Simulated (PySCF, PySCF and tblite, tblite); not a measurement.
# C₆H₅NOSe₂: conformers and averaged spectra

Which conformers does C₆H₅NOSe₂ (`COC1=C(C#N)[Se]C=C[Se]1`) populate, and what do their averaged NMR parameters look like?

Computed with tblite 0.8.0 (tight binding) and PySCF 2.14.0 (DFT, with response routines of our own); each step states its level. Atoms count from 0 throughout.

## 1. The starting structure

15 atoms, charge 0, multiplicity 1; geometry from: UFF geometry.

Bonds of the start (Å): C0–H10 1.10, C0–H11 1.11, C0–H12 1.11, C0–O1 1.43, C2–C3 1.36, C2–Se9 1.94, C3–C4 1.44, C3–Se6 1.93, C4–N5 1.15, C7–C8 1.34, C7–H13 1.08, C8–H14 1.08, C8–Se9 1.92, O1–C2 1.38, Se6–C7 1.93.

## 2. GFN2-xTB relaxation, conformer 1

Job settings and geometry (Å):

```
{"job": {"xc": "GFN2-xTB", "basis": "xTB", "kind": "relax"}, "charge": 0, "multiplicity": 1}
C      2.631100    -0.514800     0.279000
O      1.272700    -0.666100     0.707600
C      0.197600    -0.438300    -0.123200
C     -0.153800     0.813800    -0.527800
C      0.528800     1.967600    -0.008900
N      1.072200     2.904800     0.385200
Se    -1.729900     1.087700    -1.601200
C     -2.789500     0.164900    -0.274400
C     -2.453700    -1.076800     0.115700
Se    -0.910400    -1.943300    -0.631300
H      3.305200    -0.801100     1.101300
H      2.811400    -1.173400    -0.591800
H      2.820600     0.543000     0.010300
H     -3.604700     0.682800     0.210500
H     -3.002000    -1.543000     0.927100
```

Launch:

```bash
> OMP_NUM_THREADS=1 python ens_run.py task.json out
```

One launch serves the whole session.

Output:

```text
step      E/eV     max force
  0    -778.52016    1.439
  1    -778.60646    0.789
  2    -778.66782    1.043
  3    -778.67827    2.684
  4    -778.71921    0.525
  5    -778.73457    0.490
  6    -778.75497    0.446
  7    -778.76757    0.363
  8    -778.78021    0.342
  9    -778.78835    0.265
 10    -778.79511    0.239
 11    -778.80186    0.233
 12    -778.80907    0.275
 13    -778.81723    0.283
 14    -778.82660    0.335
 15    -778.83623    0.254
 16    -778.84658    0.315
 17    -778.85931    0.365
 18    -778.87205    0.319
 19    -778.88139    0.274
 20    -778.88799    0.191
 21    -778.89371    0.220
 22    -778.89947    0.273
 23    -778.90504    0.216
 24    -778.90934    0.160
 25    -778.91209    0.135
 26    -778.91402    0.172
 27    -778.91566    0.147
 28    -778.91720    0.093
 29    -778.91828    0.104
 30    -778.92008    0.155
 31    -778.92187    0.165
 32    -778.92353    0.100
 33    -778.92488    0.098
 34    -778.92627    0.118
 35    -778.92764    0.143
 36    -778.92863    0.087
 37    -778.92917    0.060
 38    -778.92962    0.066
 39    -778.93029    0.123
 40    -778.93111    0.133
 41    -778.93183    0.077
 42    -778.93237    0.077
 43    -778.93297    0.089
 44    -778.93408    0.183
 45    -778.93617    0.272
 46    -778.93964    0.303
 47    -778.94418    0.222
 48    -778.94899    0.192
 49    -778.95303    0.245
 50    -778.95370    0.458
 51    -778.95979    0.385
 52    -778.96374    0.175
 53    -778.96858    0.142
 54    -778.97366    0.227
 55    -778.97661    0.199
 56    -778.98002    0.161
 57    -778.98552    0.278
 58    -778.98875    0.162
 59    -778.99104    0.141
 60    -778.99370    0.144
 61    -778.99571    0.145
 62    -778.99907    0.143
 63    -779.00115    0.137
 64    -779.00316    0.151
 65    -779.00486    0.127
 66    -779.00711    0.132
 67    -779.00921    0.307
 68    -779.01123    0.197
 69    -779.01309    0.134
 70    -779.01530    0.099
 71    -779.01709    0.080
 72    -779.01808    0.064
 73    -779.01868    0.055
 74    -779.01907    0.067
 75    -779.01957    0.056
 76    -779.02038    0.057
 77    -779.02084    0.061
 78    -779.02112    0.040
 79    -779.02134    0.031
 80    -779.02134    0.031
 81    -779.02141    0.046
 82    -779.02150    0.080
 83    -779.02160    0.027
 84    -779.02167    0.039
 85    -779.02174    0.038
 86    -779.02180    0.026
 87    -779.02187    0.031
 88    -779.02197    0.044
 89    -779.02209    0.044
 90    -779.02219    0.031
 91    -779.02228    0.022
 92    -779.02237    0.030
 93    -779.02245    0.039
 94    -779.02255    0.035
 95    -779.02265    0.037
 96    -779.02277    0.034
 97    -779.02289    0.042
 98    -779.02301    0.032
 99    -779.02312    0.033
100    -779.02324    0.045
101    -779.02339    0.045
102    -779.02358    0.053
103    -779.02377    0.037
104    -779.02393    0.033
105    -779.02408    0.042
106    -779.02427    0.045
107    -779.02447    0.043
108    -779.02465    0.037
109    -779.02478    0.030
110    -779.02489    0.036
111    -779.02501    0.035
112    -779.02511    0.030
113    -779.02517    0.023
114    -779.02521    0.014
115    -779.02523    0.012
116    -779.02525    0.009
117    -779.02526    0.008
118    -779.02527    0.006
119    -779.02527    0.005
120    -779.02528    0.006
121    -779.02528    0.006
122    -779.02529    0.008
123    -779.02529    0.008
124    -779.02530    0.008
125    -779.02532    0.009
126    -779.02533    0.007
127    -779.02533    0.005
128    -779.02533    0.005
129    -779.02534    0.007
130    -779.02535    0.009
131    -779.02536    0.008
132    -779.02537    0.008
133    -779.02537    0.009
134    -779.02538    0.009
135    -779.02539    0.008
136    -779.02540    0.005
137    -779.02540    0.004
138    -779.02540    0.005
139    -779.02540    0.006
140    -779.02541    0.005
141    -779.02541    0.004
```

The energy fell by 0.505 eV, and the atoms moved 0.58 Å (root mean square).

GFN2-xTB relaxation, conformer 2:

Job settings and geometry (Å):

```
{"job": {"xc": "GFN2-xTB", "basis": "xTB", "kind": "relax"}, "charge": 0, "multiplicity": 1}
C     -2.388200    -1.054000    -0.133800
O     -1.645800     0.148700     0.002800
C     -0.335500     0.168300     0.547000
C      0.317500     1.343900     0.615500
C     -0.270100     2.556700     0.146800
N     -0.745700     3.540100    -0.252900
Se     2.145800     1.391300     1.245600
C      2.643300     0.067000    -0.061200
C      1.986900    -1.106100    -0.122700
Se     0.533000    -1.466100     1.108300
H     -1.872800    -1.756700    -0.813100
H     -2.557600    -1.529200     0.860200
H     -3.390400    -0.803500    -0.561700
H      3.385000     0.304600    -0.819800
H      2.190000    -1.797000    -0.920900
```

Output:

```text
step      E/eV     max force
  0    -778.55695    2.467
  1    -778.63374    4.622
  2    -778.68184    2.318
  3    -778.75518    0.810
  4    -778.77842    0.379
  5    -778.80504    0.745
  6    -778.82027    0.401
  7    -778.83142    0.300
  8    -778.84105    0.366
  9    -778.84874    0.338
 10    -778.85442    0.209
 11    -778.85896    0.198
 12    -778.86352    0.187
 13    -778.86853    0.233
 14    -778.87340    0.178
 15    -778.87760    0.140
 16    -778.88135    0.142
 17    -778.88500    0.195
 18    -778.88817    0.172
 19    -778.89040    0.101
 20    -778.89186    0.087
 21    -778.89320    0.094
 22    -778.89469    0.107
 23    -778.89609    0.103
 24    -778.89734    0.114
 25    -778.89861    0.106
 26    -778.90001    0.113
 27    -778.90141    0.107
 28    -778.90259    0.098
 29    -778.90344    0.088
 30    -778.90415    0.077
 31    -778.90488    0.070
 32    -778.90560    0.066
 33    -778.90628    0.062
 34    -778.90697    0.076
 35    -778.90778    0.080
 36    -778.90878    0.100
 37    -778.90987    0.101
 38    -778.91084    0.078
 39    -778.91159    0.072
 40    -778.91228    0.068
 41    -778.91302    0.086
 42    -778.91364    0.072
 43    -778.91403    0.039
 44    -778.91403    0.039
 45    -778.91417    0.056
 46    -778.91441    0.148
 47    -778.91463    0.050
 48    -778.91477    0.061
 49    -778.91500    0.059
 50    -778.91515    0.030
 51    -778.91528    0.032
 52    -778.91543    0.046
 53    -778.91554    0.035
 54    -778.91564    0.024
 55    -778.91574    0.025
 56    -778.91583    0.030
 57    -778.91590    0.025
 58    -778.91597    0.024
 59    -778.91603    0.025
 60    -778.91610    0.036
 61    -778.91620    0.033
 62    -778.91630    0.035
 63    -778.91640    0.027
 64    -778.91648    0.022
 65    -778.91654    0.020
 66    -778.91658    0.018
 67    -778.91663    0.021
 68    -778.91667    0.022
 69    -778.91671    0.018
 70    -778.91676    0.019
 71    -778.91679    0.019
 72    -778.91683    0.017
 73    -778.91688    0.021
 74    -778.91693    0.019
 75    -778.91699    0.021
 76    -778.91705    0.023
 77    -778.91710    0.022
 78    -778.91715    0.024
 79    -778.91720    0.019
 80    -778.91724    0.018
 81    -778.91726    0.014
 82    -778.91728    0.017
 83    -778.91730    0.013
 84    -778.91731    0.010
 85    -778.91731    0.009
 86    -778.91732    0.010
 87    -778.91733    0.012
 88    -778.91735    0.011
 89    -778.91736    0.008
 90    -778.91737    0.007
 91    -778.91738    0.005
 92    -778.91738    0.005
 93    -778.91738    0.006
 94    -778.91739    0.006
 95    -778.91739    0.006
 96    -778.91739    0.007
 97    -778.91740    0.005
 98    -778.91740    0.006
 99    -778.91741    0.005
100    -778.91741    0.004
101    -778.91741    0.004
102    -778.91741    0.005
103    -778.91742    0.006
104    -778.91742    0.004
105    -778.91742    0.004
```

Gain 0.360 eV; displacement 0.23 Å root mean square.

## 3. Shieldings, conformer 1: PBE0/6-31G*

Job settings and geometry (Å):

```
{"job": {"xc": "PBE0", "basis": "6-31G*", "kind": "nmr", "pop": true}, "charge": 0, "multiplicity": 1}
C      2.537896    -0.365631     0.425343
O      1.362213    -1.136379     0.274722
C      0.254981    -0.593871    -0.243336
C     -0.013258     0.682754    -0.578240
C      0.833483     1.784776    -0.407783
N      1.480630     2.727255    -0.288109
Se    -1.720045     1.182677    -1.363614
C     -2.828842     0.196626    -0.174494
C     -2.553782    -1.041616     0.210682
Se    -1.019750    -2.017263    -0.370211
H      3.301733    -1.063023     0.764865
H      2.839244     0.082910    -0.524254
H      2.398986     0.422957     1.168515
H     -3.697229     0.733188     0.181783
H     -3.180672    -1.587368     0.902219
```

Output:

```text
coarse grid: 68408 points
cycle   1  E = -5162.9700184625  dE =  4.148e-02  |g| = 6.358e-01  |ddm| = 4.614e+00
cycle   2  E = -5162.7267002868  dE =  2.433e-01  |g| = 1.221e+00  |ddm| = 1.706e+00
cycle   3  E = -5163.0476673783  dE = -3.210e-01  |g| = 2.037e-01  |ddm| = 1.307e+00
cycle   4  E = -5163.0556807187  dE = -8.013e-03  |g| = 8.332e-02  |ddm| = 2.421e-01
cycle   5  E = -5163.0571226761  dE = -1.442e-03  |g| = 1.665e-02  |ddm| = 8.330e-02
cycle   6  E = -5163.0571738264  dE = -5.115e-05  |g| = 6.856e-03  |ddm| = 2.660e-02
cycle   7  E = -5163.0571859809  dE = -1.215e-05  |g| = 1.283e-03  |ddm| = 9.662e-03
cycle   8  E = -5163.0571863811  dE = -4.002e-07  |g| = 4.304e-04  |ddm| = 1.893e-03
final grid: 142456 points
cycle   9  E = -5163.0571871625  dE =  1.122e-07  |g| = 8.245e-04  |ddm| = 1.880e-03
cycle  10  E = -5163.0571866004  dE =  5.621e-07  |g| = 1.680e-03  |ddm| = 2.525e-03
cycle  11  E = -5163.0571873419  dE = -7.415e-07  |g| = 1.310e-04  |ddm| = 1.683e-03
cycle  12  E = -5163.0571873457  dE = -3.769e-09  |g| = 2.912e-05  |ddm| = 1.372e-04
cycle  13  E = -5163.0571873459  dE = -1.965e-10  |g| = 5.701e-06  |ddm| = 3.903e-05
converged SCF energy = -5163.0571873459

GIAO shielding tensors (ppm)
atom      isotropic    diamagn.    paramagn.     s11        s22        s33       span
  0 C      138.542     247.566    -109.024    112.718    119.467    183.441     70.723
  1 O      190.975     393.180    -202.205     64.800    215.245    292.880    228.080
  2 C       25.992     251.958    -225.966    -46.088     26.358     97.705    143.793
  3 C      118.903     261.798    -142.895     66.538    123.321    166.849    100.310
  4 C       90.460     258.134    -167.674    -17.693     -2.819    291.892    309.586
  5 N       -8.157     344.058    -352.215   -157.427    -99.624    232.580    390.007
  6 Se    1441.262    2996.436   -1555.174    951.829   1485.138   1886.819    934.990
  7 C       67.951     254.349    -186.398    -17.742     64.167    157.427    175.170
  8 C       69.161     255.145    -185.984    -22.525     81.718    148.291    170.816
  9 Se    1432.133    2998.435   -1566.301    826.266   1631.753   1838.380   1012.114
 10 H       28.334      29.182      -0.847     24.081     26.849     34.072      9.990
 11 H       27.869      29.623      -1.754     23.756     26.839     33.011      9.255
 12 H       27.742      30.710      -2.968     23.359     27.029     32.838      9.479
 13 H       25.288      26.663      -1.375     20.688     25.849     29.327      8.639
 14 H       25.487      27.244      -1.757     20.896     26.147     29.417      8.521
```

Wall time 1.9 min (1 thread of Intel Xeon at 2.50GHz, shared host); peak memory 1 GiB.

Key values: HOMO -6.26 eV, LUMO -1.15 eV; dipole 3.34 D.

## 4. Shieldings, conformer 2: PBE0/6-31G*

Job settings and geometry (Å):

```
{"job": {"xc": "PBE0", "basis": "6-31G*", "kind": "nmr", "pop": false}, "charge": 0, "multiplicity": 1}
C     -2.442949    -1.027868    -0.054007
O     -1.717167     0.178782    -0.039537
C     -0.443922     0.172289     0.370196
C      0.236588     1.337750     0.470443
C     -0.356075     2.567172     0.147204
N     -0.816489     3.586851    -0.109134
Se     2.068157     1.452858     1.054243
C      2.739481     0.031174    -0.016825
C      2.093362    -1.114583    -0.171896
Se     0.444979    -1.514458     0.697414
H     -2.045604    -1.719580    -0.805090
H     -2.427681    -1.511679     0.929911
H     -3.464178    -0.754438    -0.311962
H      3.676863     0.237525    -0.514424
H      2.450219    -1.913806    -0.806231
```

Output:

```text
coarse grid: 68408 points
cycle   1  E = -5162.9656097021  dE =  4.612e-02  |g| = 6.417e-01  |ddm| = 4.633e+00
cycle   2  E = -5162.7262897681  dE =  2.393e-01  |g| = 1.209e+00  |ddm| = 1.756e+00
cycle   3  E = -5163.0467776353  dE = -3.205e-01  |g| = 2.083e-01  |ddm| = 1.318e+00
cycle   4  E = -5163.0548882198  dE = -8.111e-03  |g| = 9.114e-02  |ddm| = 2.577e-01
cycle   5  E = -5163.0566437942  dE = -1.756e-03  |g| = 1.714e-02  |ddm| = 9.347e-02
cycle   6  E = -5163.0566976401  dE = -5.385e-05  |g| = 7.566e-03  |ddm| = 2.832e-02
cycle   7  E = -5163.0567122981  dE = -1.466e-05  |g| = 2.001e-03  |ddm| = 1.080e-02
cycle   8  E = -5163.0567132615  dE = -9.634e-07  |g| = 6.479e-04  |ddm| = 2.771e-03
final grid: 142456 points
cycle   9  E = -5163.0567992428  dE =  2.222e-07  |g| = 1.255e-03  |ddm| = 2.648e-03
cycle  10  E = -5163.0567980121  dE =  1.231e-06  |g| = 2.526e-03  |ddm| = 3.999e-03
cycle  11  E = -5163.0567996387  dE = -1.627e-06  |g| = 2.302e-04  |ddm| = 2.674e-03
cycle  12  E = -5163.0567996506  dE = -1.188e-08  |g| = 3.431e-05  |ddm| = 2.210e-04
cycle  13  E = -5163.0567996509  dE = -2.583e-10  |g| = 1.107e-05  |ddm| = 4.683e-05
converged SCF energy = -5163.0567996509

GIAO shielding tensors (ppm)
atom      isotropic    diamagn.    paramagn.     s11        s22        s33       span
  0 C      138.894     246.127    -107.233    113.434    117.298    185.951     72.517
  1 O      203.245     392.472    -189.227     61.507    251.295    296.933    235.426
  2 C       26.230     255.446    -229.215    -44.392     28.601     94.482    138.874
  3 C      111.688     260.601    -148.913     52.558    121.879    160.628    108.071
  4 C       92.819     256.498    -163.678    -11.914     -4.467    294.840    306.754
  5 N      -13.578     344.077    -357.654   -159.252   -106.726    225.245    384.497
  6 Se    1467.537    2996.153   -1528.616    970.475   1548.753   1883.383    912.909
  7 C       64.445     254.926    -190.482    -24.389     58.734    158.989    183.378
  8 C       73.624     256.279    -182.655    -14.949     86.927    148.894    163.842
  9 Se    1553.163    2999.752   -1446.589   1120.504   1665.270   1873.715    753.211
 10 H       28.114      29.198      -1.084     23.557     27.022     33.763     10.205
 11 H       28.675      29.031      -0.356     24.460     26.668     34.898     10.438
 12 H       28.179      28.753      -0.574     23.683     26.582     34.271     10.588
 13 H       25.156      26.733      -1.578     20.582     25.787     29.098      8.516
 14 H       25.764      28.323      -2.559     20.395     26.395     30.504     10.109
```

It took 1.8 min on 1 thread of Intel Xeon at 2.50GHz, shared host; peak memory 0.94 GiB.

This run: HOMO -6.25 eV, LUMO -1.17 eV; dipole 5.84 D.

## 5. Averages: properties at PBE0/6-31G*

Job settings and geometry (Å):

```
{"job": {"study": "conf", "smiles": "COC1=C(C#N)[Se]C=C[Se]1", "search": {"seed": 9400, "n_embed": 60, "ff_keep": 14, "window": 3.0, "nmax": 10, "temps": [200, 250, 298.15, 350, 400], "t_ref": 298.15, "order": 0.001}, "level": {"nmr": {"xc": "PBE0", "basis": "6-31G*"}}, "kind": "conf"}, "charge": 0, "multiplicity": 1}
C      2.537896    -0.365631     0.425343
O      1.362213    -1.136379     0.274722
C      0.254981    -0.593871    -0.243336
C     -0.013258     0.682754    -0.578240
C      0.833483     1.784776    -0.407783
N      1.480630     2.727255    -0.288109
Se    -1.720045     1.182677    -1.363614
C     -2.828842     0.196626    -0.174494
C     -2.553782    -1.041616     0.210682
Se    -1.019750    -2.017263    -0.370211
H      3.301733    -1.063023     0.764865
H      2.839244     0.082910    -0.524254
H      2.398986     0.422957     1.168515
H     -3.697229     0.733188     0.181783
H     -3.180672    -1.587368     0.902219
```

Output:

```text
conformer  sym    E(xTB)   E(DFT)   G(298.15 K)  weight  dipole/D
    1     C1      0.000    0.000    0.000   0.5170    3.336
    2     C1      2.490    0.456    0.040   0.4830    5.844

mean shielding (ppm) by class
class atoms           200 K      250 K   298.15 K      350 K      400 K
  0 C  0            138.705     138.71    138.712    138.713    138.714
  1 O  1            196.657    196.819    196.902    196.946    196.964
  2 C  2             26.102     26.105     26.107     26.108     26.108
  3 C  3            115.562    115.466    115.418    115.392    115.382
  4 C  4             91.552     91.584       91.6     91.608     91.612
  5 N  5            -10.667    -10.739    -10.775    -10.795    -10.803
  6 Se 6           1453.428   1453.777   1453.953   1454.048   1454.086
  7 C  7             66.327     66.281     66.257     66.245      66.24
  8 C  8             71.228     71.287     71.317     71.333     71.339
  9 Se 9           1488.175    1489.78   1490.591    1491.03   1491.205
 10 H  10,11,12      28.139     28.144     28.146     28.148     28.148
 11 H  13            25.227     25.225     25.224     25.223     25.223
 12 H  14            25.615     25.619     25.621     25.622     25.622
```

The search (ETKDG and KDG, UFF, GFN2-xTB) embedded 60 structures, kept 3 distinct ones after the force field and 2 after xTB; 2 were carried on (window 3.0 kcal/mol at the search's own energies). Energies: PBE0/6-31G* with D3(BJ).

The conformers at 298 K:

| no. | group | mirror pair | ΔE xTB | ΔE DFT | ΔG | weight (%) | μ (D) | C0–O1–C2–Se9 (°) | A, B, C (GHz) |
| --- | --- | --- | --- | --- | --- | --- | --- | --- | --- |
| 1 | C1 | yes | 0.00 | 0.00 | 0.00 | 51.7 | 3.34 | 176 | 0.82, 0.73, 0.41 |
| 2 | C1 | yes | 2.49 | 0.46 | 0.04 | 48.3 | 5.84 | 8 | 0.93, 0.67, 0.41 |

Energies in kcal/mol. ΔG holds xTB vibrations and rotation, symmetry numbers and mirror pairs.

Weights (%) by temperature:

| no. | 200 K | 250 K | 298 K | 350 K | 400 K |
| --- | --- | --- | --- | --- | --- |
| 1 | 53.7 | 52.4 | 51.7 | 51.3 | 51.2 |
| 2 | 46.3 | 47.6 | 48.3 | 48.7 | 48.8 |

How the weights hang on the way they are made:

| scheme | 1 | 2 | mean μ (D) |
| --- | --- | --- | --- |
| DFT free energy | 52 | 48 | 4.55 |
| DFT energy, symmetry counted | 68 | 32 | 4.13 |
| DFT energy alone | 68 | 32 | 4.13 |
| xTB energy, symmetry counted | 99 | 1 | 3.37 |
| xTB free energy | 97 | 3 | 3.41 |
| lowest conformer only | 100 | 0 | 3.34 |
| equal weights | 50 | 50 | 4.59 |

Shifts against references run at the same level (15N NH3 261.4, 17O H2O 326.0, 13C TMS 196.4, 1H TMS 32.41, 77Se Me2Se 1912 ppm of shielding), by class of atoms, at 298 K:

| atoms | environment | no. 1 | no. 2 | average |
| --- | --- | --- | --- | --- |
| C2 | alkene carbon bearing oxygen | 170.4 | 170.2 | 170.3 |
| C7 | alkene CH | 128.4 | 131.9 | 130.1 |
| C8 | alkene CH | 127.2 | 122.8 | 125.1 |
| C4 | nitrile carbon | 105.9 | 103.6 | 104.8 |
| C3 | β carbon of an enol-ether or enamine type C=C | 77.5 | 84.7 | 81.0 |
| C0 | methyl carbon bonded to O | 57.8 | 57.5 | 57.7 |
| H13 | hydrogen on an alkene CH | 7.12 | 7.26 | 7.19 |
| H14 | hydrogen on an alkene CH | 6.93 | 6.65 | 6.79 |
| H10, H11, H12 | hydrogen on a methyl carbon bonded to O | 4.43 | 4.09 | 4.27 |
| O1 | ether oxygen | 135.0 | 122.7 | 129.1 |
| N5 | nitrile nitrogen | 269.6 | 275.0 | 272.2 |
| Se6 | selenium bonded to 2 C, in a 6-membered ring | 470 | 444 | 458 |
| Se9 | selenium bonded to 2 C, in a 6-membered ring | 479 | 358 | 421 |

Effective distances for nuclear Overhauser effects, ⟨r⁻⁶⟩^(−1/6) over all pairs of two classes (Å): H13···H14 2.49.

## 6. Results

| quantity | value |
| --- | --- |
| conformers | 2; the first in weight is no. 1 (C1), 52 % at 298 K |
| root-mean-square dipole | 4.72 D |
| averaged 13C shifts (PBE0/6-31G*) | 170.3, 130.1, 125.1, 104.8, 81.0, 57.7 ppm |
| averaged 1H shifts (PBE0/6-31G*) | 7.19, 6.79, 4.27 ppm |

At 298 K conformer 1 holds 52 % of the ensemble (54 % at 200 K, 51 % at 400 K). Among conformers over 5 %, C3 differs by 7.2 ppm, while the average moves by 0.2 ppm from 200 to 400 K. Spin-orbit coupling is left out, which matters at and beside the heavy atoms.
